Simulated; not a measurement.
# CH4AlCl2FO: two geometries relaxed

Aim: relax the geometries before and after the reaction (exchange4), and see whether they are two minima and how far apart in energy. Meant to form: Al1–O6, H5–F2; to break: Al1–F2, H5–O6. The start is a guess near the saddle point, from which both ends are pulled out.

Program: an electronic-structure code. Level of theory: RKS B3LYP/def2-SVP. These are calculated values, not measurements.

## (1) The structure to begin with

Bond lengths: Al1–F2 2.112 Å, Al1–Cl3 2.015 Å, Al1–Cl4 2.009 Å, Al1–O6 2.180 Å, O6–C7 1.402 Å, C7–H8 1.092 Å, C7–H9 1.095 Å, C7–H10 1.095 Å. Angles: F2–Al1–Cl3 105.5°, F2–Al1–Cl4 107.8°, F2–Al1–O6 68.0°, Cl3–Al1–Cl4 138.5°, Cl3–Al1–O6 111.4°, Cl4–Al1–O6 103.5°, Al1–O6–C7 139.2°, O6–C7–H8 108.9°, O6–C7–H9 108.8°, O6–C7–H10 112.2°, H8–C7–H9 108.8°, H8–C7–H10 108.8°, H9–C7–H10 109.2°.

As a file:

```xyz
10

Al   -0.8246    1.4246   -0.6881
F     1.2710    1.6184   -0.5076
Cl   -1.1435    0.7170   -2.5481
Cl   -1.6731    2.7132    0.5979
H     0.9278    0.6577    0.1345
O     0.0285   -0.1054    0.6101
C     0.3012   -1.4810    0.5930
H    -0.5859   -2.0220    0.9282
H     1.1239   -1.6868    1.2859
H     0.5749   -1.8358   -0.4058
```

## (2) Pulling towards end A

Springs on the bonds that form and break draw the guess towards this end; the thresholds are loose.

File input.yaml:

```yaml
crystal:
  periodic: [false, false, false]
  atoms:
    - { symbol: Al, position_ang: [-0.8246, 1.4246, -0.6881] }
    - { symbol: F, position_ang: [1.271, 1.6184, -0.5076] }
    - { symbol: Cl, position_ang: [-1.1435, 0.717, -2.5481] }
    - { symbol: Cl, position_ang: [-1.6731, 2.7132, 0.5979] }
    - { symbol: H, position_ang: [0.9278, 0.6577, 0.1345] }
    - { symbol: O, position_ang: [0.0285, -0.1054, 0.6101] }
    - { symbol: C, position_ang: [0.3012, -1.481, 0.593] }
    - { symbol: H, position_ang: [-0.5859, -2.022, 0.9282] }
    - { symbol: H, position_ang: [1.1239, -1.6868, 1.2859] }
    - { symbol: H, position_ang: [0.5749, -1.8358, -0.4058] }
basis:
  gaussian: { orbitals: def2-SVP }
hamiltonian:
  xc: b3lyp
relax:
  f_tol: 0.15
  max_steps: 25
  restrain:
    - { distance: [0, 5], at: 3.17, k: 30.0 }
    - { distance: [4, 1], at: 2.18, k: 30.0 }
    - { distance: [0, 1], at: 1.78, k: 30.0 }
    - { distance: [4, 5], at: 0.97, k: 30.0 }
```

Command:

```
$ dft run input.yaml --threads 2 --pin off --max-ram 3072MiB --backend cpu --events-out ev --progress --plain --runs-dir out
```

Log:

```text
Warning: RAYON_NUM_THREADS=2 ignored (pool sized by the plan → 2); use --threads N
The last accepted step is kept in <dir> (removed where the run ends without a failure and the disk answers)
Engine: dft, x86_64-unknown-linux-gnu
Functional definition: B3LYP
  parameter a0 = 0.2
  parameter ax = 0.72
  parameter ac = 0.81
  exchange = (1 - a0 - ax)*slater_x + ax*b88_x + a0*exact_x
  correlation = (1 - ac)*vwn_rpa_c + ac*lyp_c
1177 factors; integrals over basis functions are off by at most 3.1e-4 eV
mean field evaluation 1: about -37494.3111 eV, gradient 5.3e1 eV
mean field evaluation 2: about -37485.4316 eV, gradient 8.7e1 eV
mean field evaluation 4: about -37500.0119 eV, gradient 4.5e0 eV
mean field evaluation 8: about -37500.0613 eV, gradient 4.6e-1 eV
mean field evaluation 16: about -37500.0617 eV, gradient 1.7e-5 eV
mean field -37500.06171545 eV, -1378.1018495882 hartree, gradient 1.7e-5 eV, S^2 0.000000; 0 other end points of the search recorded, 0 dependent functions left out
the calculation of the forces begins
reference -37500.06197861 eV, -1378.1018592590 hartree; 37, 37 occupied and 79, 79 virtual orbitals, 1177 factors
relax step   1: F+E_penalty+E_count = -37500.06171545 eV  Δ(F+E_penalty+E_count) = +0.000e0 eV  max|allowed force component| = 3.786e0 eV/Å  E_restraint = 31.95935819 eV  max|allowed force component, restraints' pulls added| = 2.964e1 eV/Å  Δτ_max = 0.0000 Å  (28 SCF iters, accepted)
  distance Al 0 - O 5 = 2.1804 Å
  distance H 4 - F 1 = 1.2054 Å
  distance Al 0 - F 1 = 2.1123 Å
  distance H 4 - O 5 = 1.2717 Å
these checks for a lower state are left out or cut short: starts, cluster_reference, orbital_swaps, neighbouring_geometries, increment
1177 factors; integrals over basis functions are off by at most 3.2e-4 eV
mean field -37499.90719833 eV, -1378.0961711887 hartree, gradient 9.6e-6 eV, S^2 0.000000; 0 other end points of the search recorded, 0 dependent functions left out
the calculation of the forces begins
reference -37499.90746559 eV, -1378.0961810103 hartree; 37, 37 occupied and 79, 79 virtual orbitals, 1177 factors
relax step   2: F+E_penalty+E_count = -37499.90719833 eV  Δ(F+E_penalty+E_count) = +1.545e-1 eV  max|allowed force component| = 5.928e0 eV/Å  E_restraint = 14.48669431 eV  max|allowed force component, restraints' pulls added| = 2.102e1 eV/Å  Δτ_max = 0.1949 Å  (35 SCF iters, accepted)
  distance Al 0 - O 5 = 2.5009 Å
  distance H 4 - F 1 = 1.5136 Å
  distance Al 0 - F 1 = 2.0047 Å
  distance H 4 - O 5 = 1.1232 Å
these checks for a lower state are left out or cut short: starts, cluster_reference, orbital_swaps, neighbouring_geometries, increment
1177 factors; integrals over basis functions are off by at most 3.5e-4 eV
mean field evaluation 32: about -37500.1783 eV, gradient 1.2e-5 eV
mean field -37500.17834781 eV, -1378.1061357483 hartree, gradient 1.2e-5 eV, S^2 0.000000; 0 other end points of the search recorded, 0 dependent functions left out
the calculation of the forces begins
reference -37500.17861652 eV, -1378.1061456231 hartree; 37, 37 occupied and 79, 79 virtual orbitals, 1177 factors
relax step   3: F+E_penalty+E_count = -37500.17834781 eV  Δ(F+E_penalty+E_count) = -2.711e-1 eV  max|allowed force component| = 5.242e0 eV/Å  E_restraint = 4.68795018 eV  max|allowed force component, restraints' pulls added| = 9.223e0 eV/Å  Δτ_max = 0.1947 Å  (30 SCF iters, accepted)
  distance Al 0 - O 5 = 2.7386 Å
  distance H 4 - F 1 = 1.8414 Å
  distance Al 0 - F 1 = 1.8878 Å
  distance H 4 - O 5 = 0.9824 Å
these checks for a lower state are left out or cut short: starts, cluster_reference, orbital_swaps, neighbouring_geometries, increment
1177 factors; integrals over basis functions are off by at most 4.4e-4 eV
mean field -37500.42524193 eV, -1378.1152089398 hartree, gradient 1.7e-5 eV, S^2 0.000000; 0 other end points of the search recorded, 0 dependent functions left out
the calculation of the forces begins
reference -37500.42551474 eV, -1378.1152189655 hartree; 37, 37 occupied and 79, 79 virtual orbitals, 1177 factors
relax step   4: F+E_penalty+E_count = -37500.42524193 eV  Δ(F+E_penalty+E_count) = -2.469e-1 eV  max|allowed force component| = 3.003e0 eV/Å  E_restraint = 0.57763018 eV  max|allowed force component, restraints' pulls added| = 3.494e0 eV/Å  Δτ_max = 0.1949 Å  (29 SCF iters, accepted)
  distance Al 0 - O 5 = 2.9911 Å
  distance H 4 - F 1 = 2.1068 Å
  distance Al 0 - F 1 = 1.7583 Å
  distance H 4 - O 5 = 0.9439 Å
these checks for a lower state are left out or cut short: starts, cluster_reference, orbital_swaps, neighbouring_geometries, increment
1177 factors; integrals over basis functions are off by at most 4.6e-4 eV
mean field -37500.75707317 eV, -1378.1274035128 hartree, gradient 2.5e-5 eV, S^2 0.000000; 0 other end points of the search recorded, 0 dependent functions left out
the calculation of the forces begins
reference -37500.75734912 eV, -1378.1274136540 hartree; 37, 37 occupied and 79, 79 virtual orbitals, 1177 factors
relax step   5: F+E_penalty+E_count = -37500.75707317 eV  Δ(F+E_penalty+E_count) = -3.318e-1 eV  max|allowed force component| = 1.739e0 eV/Å  E_restraint = 0.06453712 eV  max|allowed force component, restraints' pulls added| = 5.303e-1 eV/Å  Δτ_max = 0.1946 Å  (29 SCF iters, accepted)
  distance Al 0 - O 5 = 3.1342 Å
  distance H 4 - F 1 = 2.1918 Å
  distance Al 0 - F 1 = 1.7265 Å
  distance H 4 - O 5 = 0.9749 Å
these checks for a lower state are left out or cut short: starts, cluster_reference, orbital_swaps, neighbouring_geometries, increment
1177 factors; integrals over basis functions are off by at most 4.5e-4 eV
mean field -37500.88848567 eV, -1378.1322328332 hartree, gradient 1.3e-5 eV, S^2 0.000000; 0 other end points of the search recorded, 0 dependent functions left out
the calculation of the forces begins
reference -37500.88876367 eV, -1378.1322430495 hartree; 37, 37 occupied and 79, 79 virtual orbitals, 1177 factors
relax step   6: F+E_penalty+E_count = -37500.88848567 eV  Δ(F+E_penalty+E_count) = -1.314e-1 eV  max|allowed force component| = 1.626e0 eV/Å  E_restraint = 0.04432003 eV  max|allowed force component, restraints' pulls added| = 3.866e-1 eV/Å  Δτ_max = 0.1994 Å  (28 SCF iters, accepted)
  distance Al 0 - O 5 = 3.1468 Å
  distance H 4 - F 1 = 2.1885 Å
  distance Al 0 - F 1 = 1.7318 Å
  distance H 4 - O 5 = 0.9654 Å
these checks for a lower state are left out or cut short: starts, cluster_reference, orbital_swaps, neighbouring_geometries, increment
1177 factors; integrals over basis functions are off by at most 4.4e-4 eV
mean field -37500.92938545 eV, -1378.1337358723 hartree, gradient 1.9e-5 eV, S^2 0.000000; 0 other end points of the search recorded, 0 dependent functions left out
the calculation of the forces begins
reference -37500.92966465 eV, -1378.1337461328 hartree; 37, 37 occupied and 79, 79 virtual orbitals, 1177 factors
relax step   7: F+E_penalty+E_count = -37500.92938545 eV  Δ(F+E_penalty+E_count) = -4.090e-2 eV  max|allowed force component| = 1.553e0 eV/Å  E_restraint = 0.04175311 eV  max|allowed force component, restraints' pulls added| = 4.707e-1 eV/Å  Δτ_max = 0.1904 Å  (29 SCF iters, accepted)
  distance Al 0 - O 5 = 3.1534 Å
  distance H 4 - F 1 = 2.1846 Å
  distance Al 0 - F 1 = 1.7307 Å
  distance H 4 - O 5 = 0.9778 Å
these checks for a lower state are left out or cut short: starts, cluster_reference, orbital_swaps, neighbouring_geometries, increment
1177 factors; integrals over basis functions are off by at most 4.4e-4 eV
mean field evaluation 64: about -37500.9405 eV, gradient 2.2e-5 eV
mean field -37500.94050543 eV, -1378.1341445240 hartree, gradient 7.7e-6 eV, S^2 0.000000; 0 other end points of the search recorded, 0 dependent functions left out
the calculation of the forces begins
reference -37500.94078503 eV, -1378.1341547993 hartree; 37, 37 occupied and 79, 79 virtual orbitals, 1177 factors
relax step   8: F+E_penalty+E_count = -37500.94050543 eV  Δ(F+E_penalty+E_count) = -1.112e-2 eV  max|allowed force component| = 1.615e0 eV/Å  E_restraint = 0.04344963 eV  max|allowed force component, restraints' pulls added| = 8.509e-2 eV/Å  Δτ_max = 0.0727 Å  (28 SCF iters, accepted)
  distance Al 0 - O 5 = 3.1514 Å
  distance H 4 - F 1 = 2.1798 Å
  distance Al 0 - F 1 = 1.7295 Å
  distance H 4 - O 5 = 0.9708 Å
1177 factors; integrals over basis functions are off by at most 4.4e-4 eV
mean field -37500.94050543 eV, -1378.1341445240 hartree, gradient 7.7e-6 eV, S^2 0.000000; 1 other end points of the search recorded, 0 dependent functions left out
the calculation of the forces begins
reference -37500.94078503 eV, -1378.1341547993 hartree; 37, 37 occupied and 79, 79 virtual orbitals, 1177 factors
Total energy: -37500.94078503 eV, -1378.1341547993 hartree
Atom 0 at    -0.732785     1.937736    -0.991251 Å, force     1.614908    -0.329991     0.626439 eV/Å
Atom 1 at     0.972667     1.914078    -0.704710 Å, force    -1.518024     0.045439    -0.259113 eV/Å
Atom 2 at    -1.425103     0.943970    -2.685330 Å, force     0.006394    -0.012184     0.021777 eV/Å
Atom 3 at    -1.956582     3.111691     0.219248 Å, force     0.070056    -0.033473    -0.066364 eV/Å
Atom 4 at     1.079505     0.193137     0.628810 Å, force    -0.026040    -0.053454     0.054886 eV/Å
Atom 5 at     0.312427    -0.284815     0.983306 Å, force    -0.164971     0.382380    -0.353520 eV/Å
Atom 6 at     0.428647    -1.662143     0.690210 Å, force     0.037899    -0.052493     0.026944 eV/Å
Atom 7 at    -0.520255    -2.144133     0.972264 Å, force     0.022516     0.006336    -0.001378 eV/Å
Atom 8 at     1.237872    -2.148974     1.271199 Å, force    -0.036463     0.055076    -0.041195 eV/Å
Atom 9 at     0.603807    -1.860647    -0.383746 Å, force    -0.006274    -0.007635    -0.008475 eV/Å
Dipole moment:     0.121354    -0.248480    -0.090900 e Å
```

Wall time 29 s (2 threads of Intel Xeon Platinum 8488C (Sapphire Rapids), shared host); peak memory 0.3 GiB.

Step by step:

| step | energy from step 1 (eV) | largest force component (eV/Å) |
| --- | --- | --- |
| 1 | 0.0000 | 3.7862 |
| 2 | 0.1545 | 5.9277 |
| 3 | -0.1166 | 5.2422 |
| 4 | -0.3635 | 3.0031 |
| 5 | -0.6954 | 1.7385 |
| 6 | -0.8268 | 1.6263 |
| 7 | -0.8677 | 1.5527 |
| 8 | -0.8788 | 1.6149 |

Step 1 is the start. Energies and forces in the table leave out the springs, which the log lists apart; the run stops on the force with the springs' pull added.

After: Bond lengths: Al1–F2 1.730 Å, Al1–Cl3 2.082 Å, Al1–Cl4 2.084 Å, H5–O6 0.971 Å, O6–C7 1.413 Å, C7–H8 1.101 Å, C7–H9 1.109 Å, C7–H10 1.106 Å. Angles: F2–Al1–Cl3 117.1°, F2–Al1–Cl4 119.4°, Cl3–Al1–Cl4 123.1°, H5–O6–C7 109.8°, O6–C7–H8 107.6°, O6–C7–H9 112.3°, O6–C7–H10 112.9°, H8–C7–H9 107.6°, H8–C7–H10 107.9°, H9–C7–H10 108.3°.

Pairs that crossed the distance rule for bonds on the way: came closer H5–O6; moved apart Al1–O6.

[end of part 1 of 3]
